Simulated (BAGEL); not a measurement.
# CH5BFO− (SMILES C[BH-](O)F): HF/3-21G (density fitting with qzvpp-jkfit)

What is the energy change on altering one bond length of CH5BFO− at HF/3-21G (density fitting with qzvpp-jkfit)? 

Program for the calculation: BAGEL 1.2.2.

## Step 1: Starting point

CH5BFO− has 9 atoms, charge -1, and is taken as a singlet. SMILES: `C[BH-](O)F`. The coordinates come from a GFN2-xTB relaxation. This is one conformer, not always the lowest.

Bond lengths: C1–B2 1.640 Å, B2–O3 1.482 Å, B2–F4 1.465 Å, C1–H5 1.092 Å, C1–H6 1.090 Å, C1–H7 1.090 Å, B2–H8 1.240 Å, O3–H9 0.957 Å. Some angles: C1–B2–O3 110.1°, C1–B2–F4 109.4°, O3–B2–F4 107.9°, C1–B2–H8 112.1°, O3–B2–H8 111.6°, F4–B2–H8 105.6°, B2–C1–H5 111.3°, B2–C1–H6 111.5°, B2–C1–H7 111.0°, B2–O3–H9 106.0°.

## Step 2: The energy at HF/3-21G (density fitting with qzvpp-jkfit)

calc.json reads:

```json
{ "bagel" : [

{
  "title" : "molecule",
  "basis" : "3-21g",
  "df_basis" : "qzvpp-jkfit",
  "angstrom" : true,
  "geometry" : [
    { "atom" : "C", "xyz" : [   -0.514550,    0.758990,   -0.631140 ] },
    { "atom" : "B", "xyz" : [    0.277390,   -0.485140,    0.087140 ] },
    { "atom" : "O", "xyz" : [    0.819160,   -0.054490,    1.397570 ] },
    { "atom" : "F", "xyz" : [   -0.659630,   -1.585220,    0.327010 ] },
    { "atom" : "H", "xyz" : [   -0.967480,    0.449140,   -1.574770 ] },
    { "atom" : "H", "xyz" : [   -1.309970,    1.147560,    0.004940 ] },
    { "atom" : "H", "xyz" : [    0.166530,    1.583190,   -0.845590 ] },
    { "atom" : "H", "xyz" : [    1.164420,   -0.956320,   -0.640040 ] },
    { "atom" : "H", "xyz" : [    1.024130,   -0.857700,    1.874880 ] }
  ]
},
{ "title" : "hf", "charge" : -1 },
{ "title" : "print", "file" : "orbitals.molden", "orbitals" : true }

]}
```

Started as:

```
$ BAGEL_NUM_THREADS=1 BAGEL calc.json > calc.out
```

Output:

```text
* using 1 threads per process

  ===============================================================
  ===============================================================

  *** Geometry ***

  { "atom" : "C", "xyz" : [     -0.972359,      1.434283,     -1.192682 ] },
  { "atom" : "B", "xyz" : [      0.524191,     -0.916782,      0.164671 ] },
  { "atom" : "O", "xyz" : [      1.547988,     -0.102971,      2.641025 ] },
  { "atom" : "F", "xyz" : [     -1.246520,     -2.995632,      0.617959 ] },
  { "atom" : "H", "xyz" : [     -1.828272,      0.848752,     -2.975884 ] },
  { "atom" : "H", "xyz" : [     -2.475485,      2.168574,      0.009335 ] },
  { "atom" : "H", "xyz" : [      0.314696,      2.991796,     -1.597934 ] },
  { "atom" : "H", "xyz" : [      2.200435,     -1.807183,     -1.209500 ] },
  { "atom" : "H", "xyz" : [      1.935325,     -1.620818,      3.543010 ] },

  Number of auxiliary basis functions:      394

  Since a DF basis is specified, we compute 2- and 3-index integrals:
    o Being stored without compression. Storage requirement is 0.007 GB

  Number of basis functions:       46
  Number of electrons      :       33

    * METHOD: MOLECULE                             0.11

  *** RHF ***

  === Nuclear Repulsion ===
   116.8775406444

      * DIIS with orbital gradients will be used.

  === RHF iteration (3-21g) ===
      0       -238.35352615          0.03563608           0.02
      1       -238.51407131          0.01754181           0.02
      2       -238.55692437          0.00194100           0.02
      3       -238.55786429          0.00053769           0.02
      4       -238.55792842          0.00011917           0.02
      5       -238.55793312          0.00003236           0.02
      6       -238.55793341          0.00001404           0.02
      7       -238.55793346          0.00000287           0.02
      8       -238.55793346          0.00000090           0.02
      9       -238.55793346          0.00000034           0.02
     10       -238.55793346          0.00000012           0.02
     11       -238.55793346          0.00000005           0.02
     12       -238.55793346          0.00000002           0.02
     13       -238.55793346          0.00000001           0.02
    * SCF iteration converged.

    * Permanent dipole moment:
           (    0.178878,     0.044208,    -0.308783) a.u.

    * METHOD: HF                                   0.32

    * METHOD: PRINT                                0.01

  ===============================================================
```

Wall time 0.56 s (1 thread of Arm Neoverse V1, shared host).

## Step 3: The distorted shape at the same level

job.json reads:

```json
{ "bagel" : [

{
  "title" : "molecule",
  "basis" : "3-21g",
  "df_basis" : "qzvpp-jkfit",
  "angstrom" : "true",
  "geometry" : [
    { "atom" : "C", "xyz" : [   -0.373966,    0.924038,   -0.667128 ] },
    { "atom" : "B", "xyz" : [    0.417974,   -0.320092,    0.051152 ] },
    { "atom" : "O", "xyz" : [    0.959744,    0.110558,    1.361582 ] },
    { "atom" : "F", "xyz" : [   -0.659630,   -1.585220,    0.327010 ] },
    { "atom" : "H", "xyz" : [   -0.826896,    0.614188,   -1.610758 ] },
    { "atom" : "H", "xyz" : [   -1.169386,    1.312608,   -0.031048 ] },
    { "atom" : "H", "xyz" : [    0.307114,    1.748238,   -0.881578 ] },
    { "atom" : "H", "xyz" : [    1.305004,   -0.791272,   -0.676028 ] },
    { "atom" : "H", "xyz" : [    1.164714,   -0.692652,    1.838892 ] }
  ]
},
{ "title" : "hf", "charge" : -1 },
{ "title" : "print", "file" : "orbitals.molden", "orbitals" : "true" }

]}
```

Started as:

```
$ BAGEL_NUM_THREADS=1 BAGEL job.json > job.out
```

Output:

```text
* using 1 threads per process

  ===============================================================
  ===============================================================

  *** Geometry ***

  { "atom" : "C", "xyz" : [     -0.706693,      1.746179,     -1.260689 ] },
  { "atom" : "B", "xyz" : [      0.789856,     -0.604886,      0.096663 ] },
  { "atom" : "O", "xyz" : [      1.813653,      0.208924,      2.573017 ] },
  { "atom" : "F", "xyz" : [     -1.246520,     -2.995632,      0.617959 ] },
  { "atom" : "H", "xyz" : [     -1.562607,      1.160647,     -3.043891 ] },
  { "atom" : "H", "xyz" : [     -2.209819,      2.480470,     -0.058672 ] },
  { "atom" : "H", "xyz" : [      0.580361,      3.303691,     -1.665941 ] },
  { "atom" : "H", "xyz" : [      2.466100,     -1.495287,     -1.277508 ] },
  { "atom" : "H", "xyz" : [      2.200990,     -1.308923,      3.475002 ] },

  Number of auxiliary basis functions:      394

  Since a DF basis is specified, we compute 2- and 3-index integrals:
    o Being stored without compression. Storage requirement is 0.007 GB

  Number of basis functions:       46
  Number of electrons      :       33

    * METHOD: MOLECULE                             0.11

  *** RHF ***

  === Nuclear Repulsion ===
   112.3867576533

      * DIIS with orbital gradients will be used.

  === RHF iteration (3-21g) ===
      0       -238.31925905          0.03658265           0.02
      1       -238.48780844          0.01874805           0.02
      2       -238.53777544          0.00210285           0.02
      3       -238.53895627          0.00058196           0.02
      4       -238.53904224          0.00014442           0.02
      5       -238.53905010          0.00003440           0.02
      6       -238.53905061          0.00000972           0.02
      7       -238.53905065          0.00000276           0.02
      8       -238.53905065          0.00000111           0.02
      9       -238.53905065          0.00000026           0.02
     10       -238.53905065          0.00000011           0.02
     11       -238.53905065          0.00000004           0.02
     12       -238.53905065          0.00000001           0.02
    * SCF iteration converged.

    * Permanent dipole moment:
           (   -0.034250,    -0.220484,    -0.248882) a.u.

    * METHOD: HF                                   0.31

    * METHOD: PRINT                                0.01

  ===============================================================
```

Run time: 0.54 s. Hardware: 1 thread of Arm Neoverse V1, shared host.

## Step 4: Outcome

At HF/3-21G (density fitting with qzvpp-jkfit):

| quantity | value |
| --- | --- |
| first shape: total energy | -238.55793 Eh |
| first shape: HOMO energy | -4.25 eV |
| first shape: LUMO energy | 13.34 eV |
| first shape: HOMO–LUMO gap (to an unbound level, set by the basis) | 17.59 eV |
| distorted shape: total energy | -238.53905 Eh |
| distorted shape: HOMO energy | -4.70 eV |
| distorted shape: LUMO energy | 13.17 eV |
| distorted shape: HOMO–LUMO gap (to an unbound level, set by the basis) | 17.87 eV |
| energy change with the B2–F4 bond stretched from 1.465 to 1.685 Å | 0.514 eV |

What this shows: With the B2–F4 bond stretched from 1.465 to 1.685 Å the energy rises by 0.51 eV (49.6 kJ/mol). The first shape isn't relaxed at this level, so the change isn't measured from a minimum.
